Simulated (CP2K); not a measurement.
# Si3NH8S− (SMILES [SiH3][N-][SiH2]S[SiH3]): a first try and a second

Wanted: energy and forces of Si3NH8S−, PM6 (irac yes).

The calculation is run with CP2K 2026.2.

4 further runs of the same task are left out: 1 that didn't finish, 3 set aside as unsound or not needed.

### Step 1. The structure to begin with

Si3NH8S−: 13 atoms, total charge -1, spin state singlet. SMILES: `[SiH3][N-][SiH2]S[SiH3]`. The shape is that of a GFN2-xTB optimisation. This is one conformer, not always the lowest.

Bond lengths: Si1–N2 1.679 Å, N2–Si3 1.648 Å, Si3–S4 2.269 Å, S4–Si5 2.080 Å, Si1–H6 1.484 Å, Si1–H7 1.490 Å, Si1–H8 1.489 Å, Si3–H9 1.472 Å, Si3–H10 1.471 Å, Si5–H11 1.465 Å, Si5–H12 1.469 Å, Si5–H13 1.455 Å. Some angles: Si1–N2–Si3 140.0°, N2–Si3–S4 113.9°, Si3–S4–Si5 99.4°, N2–Si1–H6 107.2°, N2–Si1–H7 115.3°, N2–Si1–H8 118.6°, N2–Si3–H9 125.3°, N2–Si3–H10 110.9°, S4–Si3–H9 95.3°, S4–Si3–H10 100.0°.

### Step 2. Try one

Contents of gas.inp:

```
&FORCE_EVAL
  METHOD QS
  &DFT
    CHARGE -3
    MULTIPLICITY 1
    &QS
      METHOD PM6
      EPS_DEFAULT 1.0E-10
      &SE
        &COULOMB
          CUTOFF [angstrom] 50
          RC_RANGE [angstrom] 0
        &END COULOMB
        &EXCHANGE
          CUTOFF [angstrom] 50
          RC_RANGE [angstrom] 0
        &END EXCHANGE
      &END SE
    &END QS
    &POISSON
      PERIODIC NONE
      POISSON_SOLVER ANALYTIC
    &END POISSON
    &SCF
      SCF_GUESS ATOMIC
      EPS_SCF 1.0E-06
      MAX_SCF 44
      &OT ON
        MINIMIZER DIIS
        PRECONDITIONER FULL_ALL
      &END OT
      &OUTER_SCF
        EPS_SCF 1.0E-06
        MAX_SCF 2
      &END OUTER_SCF
    &END SCF
    &PRINT
      &MOMENTS
        PERIODIC F
        REFERENCE COM
        MAX_MOMENT 1
      &END MOMENTS
      &MO_CUBES
        NLUMO 3
        NHOMO -1
        WRITE_CUBE F
      &END MO_CUBES
      &HIRSHFELD OFF
      &END HIRSHFELD
    &END PRINT
  &END DFT
  &SUBSYS
    &CELL
      ABC [angstrom] 21.5 20.7 21.2
      PERIODIC NONE
    &END CELL
    &COORD
      SCALED T
      Si   0.43372465   0.58180048   0.56127241
      N    0.48561488   0.60062029   0.50502759
      Si   0.49946744   0.58640580   0.42985401
      S    0.51490279   0.48051256   0.40700684
      Si   0.57031070   0.45498357   0.48346675
      H    0.45910326   0.60548454   0.62210542
      H    0.37146465   0.61258309   0.55422948
      H    0.41854233   0.51251498   0.57204693
      H    0.45542419   0.59804493   0.37789458
      H    0.56014605   0.61296087   0.41097712
      H    0.62853535   0.49171208   0.48483184
      H    0.58668884   0.38703913   0.47239269
      H    0.53941488   0.46016232   0.54430118
    &END COORD
  &END SUBSYS
  &PRINT
    &FORCES ON
    &END FORCES
  &END PRINT
&END FORCE_EVAL
&GLOBAL
  PROJECT_NAME gas
  RUN_TYPE ENERGY_FORCE
  PRINT_LEVEL MEDIUM
&END GLOBAL
```

The run is started by

```console
OMP_NUM_THREADS=1 cp2k.psmp gas.inp > gas.out
```

Output:

```text
CP2K| version string:                                       CP2K version 2026.2
[...]
 GLOBAL| Method name                                                        CP2K
[...]
 GLOBAL| Run type                                                   ENERGY_FORCE
[...]
                             - Atoms:                                         13
[...]
                             - Spherical basis functions:                     48
[...]
 Number of electrons:                                                         34
[...]
     1 OT DIIS     0.15E+00    0.0     0.21732390       -19.0496584058 -1.90E+01
[...]
     8 OT DIIS     0.15E+00    0.0     0.00000099       -24.8208397711 -1.78E-09
  *** SCF run converged in     8 steps ***
  Core-core repulsion energy [eV]:                           1773.37458221931070
  Core Hamiltonian energy [eV]:                             -1098.31250619240541
  Two-electron integral energy [eV]:                        -2700.94294936057167
  Electronic energy [eV]:                                   -2448.78398087269125
  Total energy [eV]:                                         -675.40939865338055
  Atomic reference energy [eV]:                               681.91000588308486
  Heat of formation [kcal/mol]:                               149.90757583413381
[...]
 SE_DIPOLE| Moment [Debye]          3.90188336      -5.26047893       1.29926875
 SE_DIPOLE| Derivative [a.u.]       0.00000000       0.00000000       0.00000000
 *** WARNING in qs_scf_post_se.F:140 :: Printing of MO cube files not ***
 *** implemented for Semi-Empirical method.                           ***
 ENERGY| Total FORCE_EVAL ( QS ) energy [hartree]            -24.820839771776896
 FORCES| Atomic forces [hartree/bohr]
 FORCES|   Atom     x               y               z               |f|
 FORCES|      1  3.25549757E-02  1.05555844E-02 -2.35763329E-02   4.15582757E-02
 FORCES|      2 -4.57955217E-02  1.45039869E-03  9.09835207E-03   4.67130975E-02
 FORCES|      3  1.88943284E-02 -5.79171999E-02  3.14484884E-03   6.10023587E-02
 FORCES|      4 -2.55683921E-02  3.61929610E-02 -2.10263106E-02   4.90487394E-02
 FORCES|      5  2.20887345E-02 -1.62640523E-02  1.21040143E-02   2.99823073E-02
 FORCES|      6 -6.31369187E-03 -9.89097830E-04  5.40696785E-04   6.41353043E-03
 FORCES|      7  4.19677309E-03 -8.11631454E-04  2.34965904E-03   4.87776051E-03
 FORCES|      8 -1.25954608E-04  5.47751818E-03  5.30404721E-04   5.50457984E-03
 FORCES|      9 -1.67843967E-03  1.56527166E-02  4.61855541E-03   1.64059669E-02
 FORCES|     10 -4.91555394E-03  1.12647918E-02 -2.08137810E-03   1.24655662E-02
 FORCES|     11  1.14001552E-02  6.65697470E-03  1.30624043E-03   1.32659381E-02
 FORCES|     12  3.19725769E-03 -1.24749950E-02 -9.96222123E-04   1.29166720E-02
 FORCES|     13 -7.93467066E-03  1.20603109E-03  1.39874721E-02   1.61264654E-02
[...]
```

Wall time 0.83 s (1 thread of Arm Neoverse V2, shared host).

### Step 3. Diagnosis

The run finished; that doesn't make the result usable.

What is wrong: the charge typed isn't that of the species meant. To mend it: charge -1 in place of -3.

### Step 4. The mended input

Contents of molecule.inp:

```
&GLOBAL
 PROJECT molecule
 RUN_TYPE ENERGY_FORCE
 PRINT_LEVEL MEDIUM
&END GLOBAL

&FORCE_EVAL
 METHOD Quickstep
 &DFT
  CHARGE -1
  MULTIPLICITY 1
  ! Quickstep
  &QS
   METHOD PM6
   EPS_DEFAULT 1.0E-10
   &SE
    &COULOMB
     CUTOFF [angstrom] 50
     RC_RANGE [angstrom] 0
    &END COULOMB
    &EXCHANGE
     CUTOFF [angstrom] 50
     RC_RANGE [angstrom] 0
    &END EXCHANGE
   &END SE
  &END QS
  &POISSON
   PERIODIC NONE
   POISSON_SOLVER ANALYTIC
  &END POISSON
  &SCF
   SCF_GUESS ATOMIC
   EPS_SCF 1.0E-06
   MAX_SCF 30
   &OT ON
    MINIMIZER DIIS
    PRECONDITIONER FULL_ALL
    ALGORITHM IRAC
   &END OT
   &OUTER_SCF
    EPS_SCF 1.0E-06
    MAX_SCF 8
   &END OUTER_SCF
  &END SCF
  ! extra output
  &PRINT
   &MOMENTS
    PERIODIC F
    REFERENCE COM
    MAX_MOMENT 1
   &END MOMENTS
   &MO_CUBES
    NLUMO 3
    NHOMO -1
    WRITE_CUBE F
   &END MO_CUBES
   &HIRSHFELD OFF
   &END HIRSHFELD
  &END PRINT
 &END DFT
 ! structure
 &SUBSYS
  &CELL
   ABC [angstrom] 21.5 20.7 21.2
   PERIODIC NONE
  &END CELL
  &COORD
   SCALED T
   Si   0.43372465   0.58180048   0.56127241
   N    0.48561488   0.60062029   0.50502759
   Si   0.49946744   0.58640580   0.42985401
   S    0.51490279   0.48051256   0.40700684
   Si   0.57031070   0.45498357   0.48346675
   H    0.45910326   0.60548454   0.62210542
   H    0.37146465   0.61258309   0.55422948
   H    0.41854233   0.51251498   0.57204693
   H    0.45542419   0.59804493   0.37789458
   H    0.56014605   0.61296087   0.41097712
   H    0.62853535   0.49171208   0.48483184
   H    0.58668884   0.38703913   0.47239269
   H    0.53941488   0.46016232   0.54430118
  &END COORD
 &END SUBSYS
 &PRINT
  &FORCES ON
  &END FORCES
 &END PRINT
&END FORCE_EVAL
```

The run is started by

```console
OMP_NUM_THREADS=1 cp2k.psmp molecule.inp > molecule.out
```

Output (excerpt; [...] marks lines left out):

```text
CP2K| version string:                                       CP2K version 2026.2
[...]
 GLOBAL| Method name                                                        CP2K
[...]
 GLOBAL| Run type                                                   ENERGY_FORCE
[...]
                             - Atoms:                                         13
[...]
                             - Spherical basis functions:                     48
[...]
 Number of electrons:                                                         32
[...]
     1 OT DIIS     0.15E+00    0.0     0.21565764       -19.2564741015 -1.93E+01
[...]
     4 OT DIIS     0.15E+00    0.0     0.00000058       -25.2065821439 -1.45E-09
  *** SCF run converged in     4 steps ***
  Core-core repulsion energy [eV]:                           1773.37458221931070
  Core Hamiltonian energy [eV]:                             -1054.16574933001084
  Two-electron integral energy [eV]:                        -2810.22963063955558
  Electronic energy [eV]:                                   -2459.28056464978818
  Total energy [eV]:                                         -685.90598243047793
  Atomic reference energy [eV]:                               681.91000588308486
  Heat of formation [kcal/mol]:                               -92.14941560728522
[...]
 SE_DIPOLE| Moment [Debye]         -1.33296351       1.86946993       0.65567125
 SE_DIPOLE| Derivative [a.u.]       0.00000000       0.00000000       0.00000000
 *** WARNING in qs_scf_post_se.F:140 :: Printing of MO cube files not ***
 *** implemented for Semi-Empirical method.                           ***
 ENERGY| Total FORCE_EVAL ( QS ) energy [hartree]            -25.206582144028793
[...]
```

It took 0.34 s on 1 thread of Arm Neoverse V2, shared host.

### Step 5. Outcome

At PM6 (irac yes):

| quantity | value |
| --- | --- |
| total energy | -25.20658 Eh |
| heat of formation at this unrelaxed shape | -92.1 kcal/mol |
| largest force on an atom | 1.860 eV/Å |

The largest force is 1.86 eV/Å: the shape isn't a stationary point for this species at this level.
